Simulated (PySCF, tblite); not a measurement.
**C4H12GeOSe: geometry, infrared bands and NMR shifts**

Aim: predict the infrared bands and NMR shifts of C4H12GeOSe (`CC[C@H]([O][GeH3])[Se]C`).

The runs use tblite 0.8.0 and PySCF 2.14.0, with density-fitted response routines of our own; the level of theory stands in each step. All values are computed, except where a source is named. Atoms count from 0, in the outputs and in this text.

**1. The molecule as given**

19 atoms, charge 0, multiplicity 1; geometry from: force field or distance geometry start.

Bonds of the start (Å): C0–C1 1.51, C1–C2 1.54, C2–O3 1.40, O3–Ge4 1.81, C2–Se5 1.88, Se5–C6 1.92, C0–H7 1.11, C0–H8 1.09, C0–H9 1.14, C1–H10 1.10, C1–H11 1.12, C2–H12 1.13, Ge4–H13 1.54, Ge4–H14 1.56, Ge4–H15 1.54, C6–H16 1.10, C6–H17 1.12, C6–H18 1.13.

**2. Relaxing the molecule with GFN2-xTB**

What the job is given:

```
{"job": {"kind": "relax", "xc": "GFN2-xTB", "basis": "xTB"}, "charge": 0, "multiplicity": 1}
C     -1.073300    -2.047900     0.756200
C     -1.023800    -0.990900    -0.316600
C     -0.184400     0.169700     0.244300
O     -0.104100     1.186100    -0.718300
Ge    -1.077600     2.528900     0.003300
Se     1.441800    -0.457100     0.961100
C      2.999200    -0.200900    -0.130900
H     -0.686500    -1.679900     1.727700
H     -0.541900    -2.955400     0.478700
H     -2.178700    -2.248600     0.954400
H     -0.580800    -1.364300    -1.250100
H     -2.069400    -0.621600    -0.479700
H     -0.829700     0.587100     1.071400
H     -1.699000     3.436900    -1.080100
H     -2.288000     1.918800     0.784700
H     -0.224700     3.301300     1.019900
H      2.815500    -0.170000    -1.215300
H      3.608200     0.690200     0.166100
H      3.687500    -1.073300     0.046200
```

Launch:

```bash
$ OMP_NUM_THREADS=1 python probes_run.py task.json out
```

One launch serves the whole session: the jobs run in the order shown.

The program printed:

```text
step      E/eV     max force
  0    -648.01184    2.528
  1    -648.32052    1.141
  2    -648.47713    0.820
  3    -648.54439    0.642
  4    -648.61400    0.785
  5    -648.65537    0.586
  6    -648.69008    0.366
  7    -648.71311    0.311
  8    -648.73202    0.430
  9    -648.75099    0.346
 10    -648.76960    0.365
 11    -648.78864    0.331
 12    -648.81336    0.570
 13    -648.84679    0.736
 14    -648.88354    0.629
 15    -648.91472    0.400
 16    -648.93701    0.336
 17    -648.95495    0.348
 18    -648.97437    0.432
 19    -648.99402    0.303
 20    -649.00984    0.306
 21    -649.02302    0.299
 22    -649.03666    0.351
 23    -649.04862    0.319
 24    -649.05755    0.190
 25    -649.06458    0.210
 26    -649.07190    0.210
 27    -649.08057    0.259
 28    -649.08983    0.202
 29    -649.09921    0.211
 30    -649.10873    0.240
 31    -649.11774    0.237
 32    -649.12533    0.195
 33    -649.13145    0.154
 34    -649.13472    0.127
 35    -649.13831    0.152
 36    -649.14300    0.136
 37    -649.14652    0.160
 38    -649.14912    0.160
 39    -649.15155    0.129
 40    -649.15407    0.125
 41    -649.15629    0.134
 42    -649.15790    0.100
 43    -649.15913    0.077
 44    -649.16027    0.065
 45    -649.16140    0.075
 46    -649.16234    0.076
 47    -649.16299    0.058
 48    -649.16346    0.053
 49    -649.16385    0.047
 50    -649.16424    0.052
 51    -649.16469    0.056
 52    -649.16526    0.066
 53    -649.16593    0.069
 54    -649.16662    0.062
 55    -649.16736    0.061
 56    -649.16831    0.086
 57    -649.16975    0.117
 58    -649.17191    0.122
 59    -649.17474    0.149
 60    -649.17798    0.140
 61    -649.18194    0.156
 62    -649.18715    0.216
 63    -649.19439    0.260
 64    -649.18939    0.656
 65    -649.20757    0.247
 66    -649.21232    0.183
 67    -649.22058    0.352
 68    -649.22484    0.210
 69    -649.23402    0.189
 70    -649.24352    0.206
 71    -649.24721    0.139
 72    -649.24997    0.127
 73    -649.25275    0.135
 74    -649.25484    0.123
 75    -649.25666    0.100
 76    -649.25813    0.101
 77    -649.25919    0.067
 78    -649.26014    0.059
 79    -649.26099    0.052
 80    -649.26177    0.064
 81    -649.26242    0.069
 82    -649.26314    0.063
 83    -649.26393    0.059
 84    -649.26459    0.057
 85    -649.26506    0.056
 86    -649.26543    0.053
 87    -649.26591    0.051
 88    -649.26656    0.043
 89    -649.26693    0.045
 90    -649.26711    0.039
 91    -649.26740    0.040
 92    -649.26793    0.049
 93    -649.26886    0.067
 94    -649.27007    0.076
 95    -649.27129    0.078
 96    -649.27238    0.079
 97    -649.27368    0.082
 98    -649.27569    0.091
 99    -649.27858    0.151
100    -649.28141    0.180
101    -649.28386    0.134
102    -649.28575    0.084
103    -649.28709    0.088
104    -649.28819    0.093
105    -649.28961    0.121
106    -649.29087    0.103
107    -649.29232    0.063
108    -649.29359    0.062
109    -649.29445    0.077
110    -649.29530    0.065
111    -649.29628    0.075
112    -649.29713    0.069
113    -649.29821    0.078
114    -649.29938    0.085
115    -649.30087    0.083
116    -649.30251    0.067
117    -649.30378    0.101
118    -649.30484    0.087
119    -649.30580    0.070
120    -649.30676    0.061
121    -649.30722    0.069
122    -649.30762    0.045
123    -649.30798    0.052
124    -649.30849    0.052
125    -649.30963    0.054
126    -649.31062    0.085
127    -649.31157    0.075
128    -649.31270    0.072
129    -649.31389    0.084
130    -649.31518    0.069
131    -649.31592    0.052
132    -649.31675    0.086
133    -649.31742    0.102
134    -649.31861    0.101
135    -649.32018    0.118
136    -649.32228    0.068
137    -649.32370    0.109
138    -649.32538    0.075
139    -649.32621    0.086
140    -649.32701    0.085
141    -649.32797    0.081
142    -649.32918    0.085
143    -649.33042    0.097
144    -649.33063    0.166
145    -649.33291    0.122
146    -649.33391    0.097
147    -649.33582    0.065
148    -649.33654    0.065
149    -649.33740    0.059
150    -649.33816    0.070
151    -649.33894    0.069
152    -649.34009    0.070
153    -649.34129    0.066
154    -649.34256    0.082
155    -649.34386    0.079
156    -649.34530    0.073
157    -649.34655    0.060
158    -649.34749    0.075
159    -649.34828    0.070
160    -649.34889    0.043
161    -649.34931    0.057
162    -649.34973    0.046
163    -649.35030    0.056
164    -649.35139    0.065
165    -649.35242    0.059
166    -649.35326    0.057
167    -649.35389    0.059
168    -649.35458    0.047
169    -649.35524    0.058
170    -649.35587    0.066
171    -649.35647    0.069
172    -649.35720    0.075
173    -649.35836    0.072
174    -649.35991    0.068
175    -649.36107    0.063
176    -649.36189    0.054
177    -649.36258    0.058
178    -649.36323    0.054
179    -649.36371    0.042
180    -649.36397    0.028
181    -649.36412    0.028
182    -649.36422    0.027
183    -649.36432    0.028
184    -649.36442    0.024
185    -649.36457    0.022
186    -649.36468    0.024
187    -649.36485    0.033
188    -649.36502    0.037
189    -649.36520    0.039
190    -649.36542    0.035
191    -649.36569    0.042
192    -649.36603    0.047
193    -649.36645    0.054
194    -649.36695    0.064
195    -649.36751    0.061
196    -649.36806    0.049
197    -649.36857    0.045
198    -649.36897    0.050
199    -649.36942    0.072
200    -649.36991    0.059
201    -649.37070    0.078
202    -649.37106    0.065
203    -649.37171    0.053
204    -649.37219    0.043
205    -649.37240    0.033
206    -649.37260    0.034
207    -649.37281    0.031
208    -649.37297    0.036
209    -649.37311    0.028
210    -649.37322    0.020
211    -649.37327    0.015
212    -649.37332    0.015
213    -649.37335    0.010
214    -649.37337    0.008
```

Along the way: (not every step is listed)

```
step  energy from step 0 (eV)  largest force (eV/Å)
   0                   0.0000                2.5276
   1                  -0.3087                1.1412
   2                  -0.4653                0.8204
   3                  -0.5326                0.6416
   4                  -0.6022                0.7852
   5                  -0.6435                0.5861
   6                  -0.6782                0.3664
   7                  -0.7013                0.3114
   8                  -0.7202                0.4298
  28                  -1.0780                0.2021
  48                  -1.1516                0.0527
  68                  -1.2130                0.2103
  88                  -1.2547                0.0431
 108                  -1.2817                0.0618
 128                  -1.3009                0.0723
 148                  -1.3247                0.0653
 168                  -1.3427                0.0469
 188                  -1.3532                0.0371
 208                  -1.3611                0.0356
 209                  -1.3613                0.0284
 210                  -1.3614                0.0204
 211                  -1.3614                0.0153
 212                  -1.3615                0.0146
 213                  -1.3615                0.0102
 214                  -1.3615                0.0081
```

Distances of close pairs at the start and the end, largest changes first:

```
   bond  before (Å)  after (Å)  change (Å)
 C2–Se5       1.884      2.004      +0.119
Ge4–H14       1.565      1.500      -0.065
Ge4–H13       1.544      1.488      -0.056
  C0–H9       1.141      1.087      -0.054
 O3–Ge4       1.809      1.762      -0.047
 C6–H18       1.125      1.087      -0.039
Ge4–H15       1.535      1.499      -0.037
 Se5–C6       1.919      1.952      +0.032
```

The end geometry stands in the next job.

**3. Harmonic vibrations with GFN2-xTB**

What the job is given:

```
{"job": {"kind": "ir", "xc": "GFN2-xTB", "basis": "xTB"}, "charge": 0, "multiplicity": 1}
C     -1.021164    -2.400978     0.676332
C     -0.887605    -1.201955    -0.248592
C     -0.596813     0.088451     0.503779
O     -0.682186     1.160106    -0.361868
Ge    -0.395582     2.846738     0.058470
Se     1.192266     0.037386     1.404624
C      2.293963     0.011886    -0.206183
H     -1.840747    -2.255128     1.376559
H     -0.105147    -2.544085     1.247261
H     -1.214173    -3.301373     0.099032
H     -0.097938    -1.372073    -0.983837
H     -1.818261    -1.045701    -0.800974
H     -1.285981     0.197444     1.354224
H     -0.937653     3.476735    -1.175921
H     -1.160898     3.174408     1.306127
H      1.071892     3.087743     0.242771
H      2.406803    -1.009596    -0.561636
H      1.803710     0.632126    -0.954575
H      3.265711     0.427117     0.047274
```

The program printed:

```text
mode    cm-1     km/mol
  1      33.2      3.13
  2      62.6      0.66
  3      79.6      1.91
  4     109.0      0.91
  5     134.6      1.04
  6     139.6      1.39
  7     170.4      1.30
  8     177.2      3.67
  9     226.3      0.35
 10     281.9      4.99
 11     340.4      9.90
 12     380.7      5.31
 13     541.7     13.20
 14     574.2      5.83
 15     574.6     95.06
 16     598.7    126.40
 17     622.9    123.11
 18     742.7    278.86
 19     788.4    134.93
 20     821.1    114.31
 21     826.4     32.05
 22     875.2     39.26
 23     889.4      8.90
 24     932.6     30.91
 25    1045.3     24.16
 26    1073.9    171.98
 27    1103.3     51.81
 28    1114.5      7.20
 29    1210.1     17.79
 30    1244.2     26.93
 31    1278.2     10.84
 32    1284.3      7.37
 33    1339.8     10.31
 34    1412.6      4.55
 35    1425.3      5.16
 36    1437.7      2.97
 37    1483.8      1.54
 38    1491.7      5.50
 39    1496.5      3.28
 40    1957.4     72.18
 41    2019.8    420.42
 42    2102.7    398.20
 43    2839.5     46.08
 44    2958.3     31.09
 45    2980.5     18.72
 46    2989.4      6.50
 47    3008.1     11.41
 48    3020.3     38.20
 49    3026.0      3.42
 50    3034.9     32.05
 51    3044.2     28.21
```

The strongest bands and the atoms that carry them (share of the mass-weighted mode):

```
cm⁻¹  km/mol                                 atoms
 599   126.4  H15 32 %, O3 28 %, H13 15 %, C2 11 %
 623   123.1                     O3 40 %, H13 30 %
 743   278.9          H13 40 %, H14 30 %, H15 24 %
 788   134.9          H13 55 %, H14 24 %, H15 19 %
 821   114.3                    H15 50 %, H14 37 %
1074   172.0    C2 32 %, O3 26 %, C1 13 %, C0 13 %
2020   420.4                    H15 57 %, H14 41 %
2103   398.2                              H13 90 %
```

**4. Shielding tensors: PBE0/pcSseg-1**

The job, as its differences from that of step 3:

```diff
@@ -1,2 +1,2 @@
-{"job": {"kind": "ir", "xc": "GFN2-xTB", "basis": "xTB"}, "charge": 0, "multiplicity": 1}
+{"job": {"kind": "nmr", "xc": "PBE0", "basis": "pcSseg-1"}, "charge": 0, "multiplicity": 1}
 C     -1.021164    -2.400978     0.676332
```

Level: GIAO PBE0/pcSseg-1 NMR shielding, non-relativistic, gas phase.

The program printed:

```text
coarse grid: 70312 points
cycle   1  E = -4711.9559073140  dE = -1.072e+00  |g| = 1.278e+00  |ddm| = 4.005e+00
cycle   2  E = -4711.7476220519  dE =  2.083e-01  |g| = 1.550e+00  |ddm| = 1.688e+00
cycle   3  E = -4712.0740795879  dE = -3.265e-01  |g| = 3.827e-01  |ddm| = 1.400e+00
cycle   4  E = -4712.1001937199  dE = -2.611e-02  |g| = 1.006e-01  |ddm| = 3.667e-01
cycle   5  E = -4712.1016401755  dE = -1.446e-03  |g| = 2.413e-02  |ddm| = 9.382e-02
cycle   6  E = -4712.1017329299  dE = -9.275e-05  |g| = 7.096e-03  |ddm| = 2.431e-02
cycle   7  E = -4712.1017426813  dE = -9.751e-06  |g| = 2.234e-03  |ddm| = 7.484e-03
final grid: 146616 points
cycle   8  E = -4712.1017029324  dE =  1.239e-06  |g| = 3.150e-03  |ddm| = 5.193e-03
cycle   9  E = -4712.1016993079  dE =  3.624e-06  |g| = 4.867e-03  |ddm| = 7.252e-03
cycle  10  E = -4712.1017054169  dE = -6.109e-06  |g| = 3.190e-04  |ddm| = 4.538e-03
cycle  11  E = -4712.1017054298  dE = -1.287e-08  |g| = 8.217e-05  |ddm| = 2.825e-04
cycle  12  E = -4712.1017054311  dE = -1.273e-09  |g| = 9.190e-06  |ddm| = 7.100e-05
cycle  13  E = -4712.1017054311  dE =  5.457e-12  |g| = 3.702e-06  |ddm| = 8.607e-06
converged SCF energy = -4712.1017054311

GIAO shielding tensors (ppm)
atom      isotropic    diamagn.    paramagn.     s11        s22        s33       span
  0 C      173.014     247.073     -74.059    162.498    168.604    187.938     25.440
  1 C      152.483     246.738     -94.255    131.998    153.670    171.782     39.783
  2 C       91.929     243.991    -152.062     53.755     91.000    131.032     77.278
  3 O      281.983     404.465    -122.482    204.065    305.179    336.704    132.639
  4 Ge    1426.530    2756.454   -1329.924   1302.332   1354.870   1622.387    320.055
  5 Se    1634.544    3001.691   -1367.147   1374.323   1397.932   2131.376    757.053
  6 C      181.527     249.454     -67.927    170.364    181.155    193.061     22.698
  7 H       31.011      29.369       1.642     26.545     28.532     37.957     11.412
  8 H       30.087      30.290      -0.202     24.024     32.305     33.933      9.909
  9 H       30.621      27.947       2.674     25.896     27.216     38.749     12.853
 10 H       30.018      32.578      -2.560     25.870     31.008     33.176      7.306
 11 H       29.747      31.149      -1.402     24.191     29.443     35.606     11.414
 12 H       26.817      32.767      -5.950     22.287     27.453     30.713      8.426
 13 H       27.205      29.121      -1.916     19.922     22.584     39.111     19.189
 14 H       27.005      28.991      -1.986     20.306     22.610     38.100     17.794
 15 H       26.544      29.381      -2.838     18.488     25.234     35.908     17.420
 16 H       29.613      30.591      -0.978     22.645     27.425     38.770     16.124
 17 H       29.672      32.059      -2.387     23.228     29.922     35.866     12.638
 18 H       30.221      29.466       0.756     24.210     26.612     39.843     15.633
```

Wall time 2.1 min (1 thread of Arm Neoverse N1, shared host); peak memory 1.1 GiB.

The references, computed at this level on geometries of the same kind, shield at (ppm): ¹H TMS 31.72, ¹³C TMS 186.9, ¹⁷O H2O 336.1, ⁷⁷Se Me2Se 1758, ⁷³Ge GeMe4 1331. Their shielding less the atom's gives the shift. The references are single molecules in the gas phase, so shifts against H2O, NH3, PH3, H3PO4 or CFCl3 are not on the usual liquid scales and can be off by tens of ppm. Atoms listed in one row are averaged.

```
        atoms                               environment  σ (ppm)  δ (ppm)
           C2                 sp3 CH bonded to O and Se     91.9     95.0
           C1                                   sp3 CH2    152.5     34.4
           C0                             methyl carbon    173.0     13.9
           C6                methyl carbon bonded to Se    181.5      5.4
          H12  hydrogen on an sp3 CH bonded to O and Se    26.82     4.90
H13, H14, H15       hydrogen on a germanium bonded to O    26.92     4.80
          H11                    hydrogen on an sp3 CH2    29.75     1.97
H16, H17, H18  hydrogen on a methyl carbon bonded to Se    29.84     1.88
          H10                    hydrogen on an sp3 CH2    30.02     1.70
   H7, H8, H9               hydrogen on a methyl carbon    30.57     1.14
           O3                    oxygen bonded to C, Ge    282.0     54.1
          Ge4                germanium bonded to O, 3 H     1427      -96
          Se5                    selenium bonded to 2 C     1635      124
```

The run also stored atomic charges by several schemes (e):

```
atoms  Mulliken    IAO  Hirshfeld  ESP fit
   C0     -0.28  -0.42      -0.12    -0.11
   C1     -0.20  -0.25      -0.08     0.03
   C2      0.04   0.01       0.03     0.16
   O3     -0.70  -0.60      -0.23    -0.44
  Ge4      0.53   0.72       0.37     0.42
  Se5     -0.17   0.07       0.03    -0.22
   C6     -0.34  -0.54      -0.14    -0.26
```

Mayer bond orders: C0–C1 1.05, C1–C2 0.98, C2–O3 0.92, O3–Ge4 0.75, C2–Se5 0.99, Se5–C6 1.01.

Orbitals, density, ELF and potential are computed afterwards from the orbital file.

Frontier orbitals at PBE0/pcSseg-1, with the share of their density that lies nearest to each atom:

```
orbital  energy (eV)                                           lies on
   HOMO        -6.17                                          Se5 76 %
   LUMO         0.42  Ge4 18 %; H13, H14, H15 about 15 % each; O3 10 %
```

ELF in a plane through or near 6 of the atoms.

Ten even steps from '0' (0.00) to '9' (1.00):
```
0000000000000000000000000000
0000000000000000000000000000
0000000000000000000000000000
0000000000000000000000000000
0000001121000000000000000000
0000013563000000000010000000
0000024553100031001685100000
0000021331342374003896100000
0000121661466426446666420000
0000487212334327567517861000
0003999980001452014774420000
0001799930012331001552000000
0000054000246731000000000000
0000000001451263000000000000
0000000017997698400000000000
0000000039999467400000000000
0000000006996101000000000000
0000000000010000000000000000
0000000000000000000000000000
0000000000000000000000000000
```
The map spans 12.2 Å across and 11.3 Å up, centred on the molecule. Atoms in the plane (x, y in Å): C0 (2.6, 0.4), C2 (0.1, 0.6), Ge4 (-2.7, 1.1), C6 (-0.6, -2.2), H15 (-3.2, -0.2), H18 (-1.2, -3.0).

On the surface of density 0.002 e/bohr³ the electrostatic potential runs from -1.18 V near O3 to 1.25 V near H13.

**5. Outcome**

```
                                                              quantity                                   value
                             strongest single infrared mode (GFN2-xTB)                   2020 cm⁻¹, 420 km/mol
                                          zero-point energy (GFN2-xTB)                           90.6 kcal/mol
                                ¹³C shifts against TMS (PBE0/pcSseg-1)               95.0, 34.4, 13.9, 5.4 ppm
¹H shifts against TMS (PBE0/pcSseg-1, means over atoms taken as alike)  4.90, 4.80, 1.97, 1.88, 1.70, 1.14 ppm
                                ¹⁷O shifts against H2O (PBE0/pcSseg-1)                                54.1 ppm
                             ⁷³Ge shifts against GeMe4 (PBE0/pcSseg-1)                                 -96 ppm
                             ⁷⁷Se shifts against Me2Se (PBE0/pcSseg-1)                                 124 ppm
                                 surface potential, least and greatest                      -1.18 V and 1.25 V
```

What this shows: Relaxing lowered the energy by 1.362 eV in 214 steps; the close pair that moved most is C2–Se5, from 1.884 to 2.004 Å. No mode is imaginary among the 51: a minimum at this level. The strongest single mode, at 2020 cm⁻¹, moves mainly H15 and H14. Unscaled tight-binding wavenumbers are off by several per cent, some by more. Its intensities can rank the bands wrongly. The most deshielded carbon is C2 (sp3 CH bonded to O and Se), at 95.0 ppm: pulled downfield by the heteroatom. H12 (hydrogen on an sp3 CH bonded to O and Se) lies farthest downfield among hydrogen, at 4.90 ppm; its carbon carries O, which withdraws density. At PBE0/pcSseg-1: Shielding is most anisotropic at Se5 (span 757 ppm, paramagnetic term -1367 ppm). Spin-orbit coupling is left out, which matters for shieldings and couplings at and beside the heavy atoms.
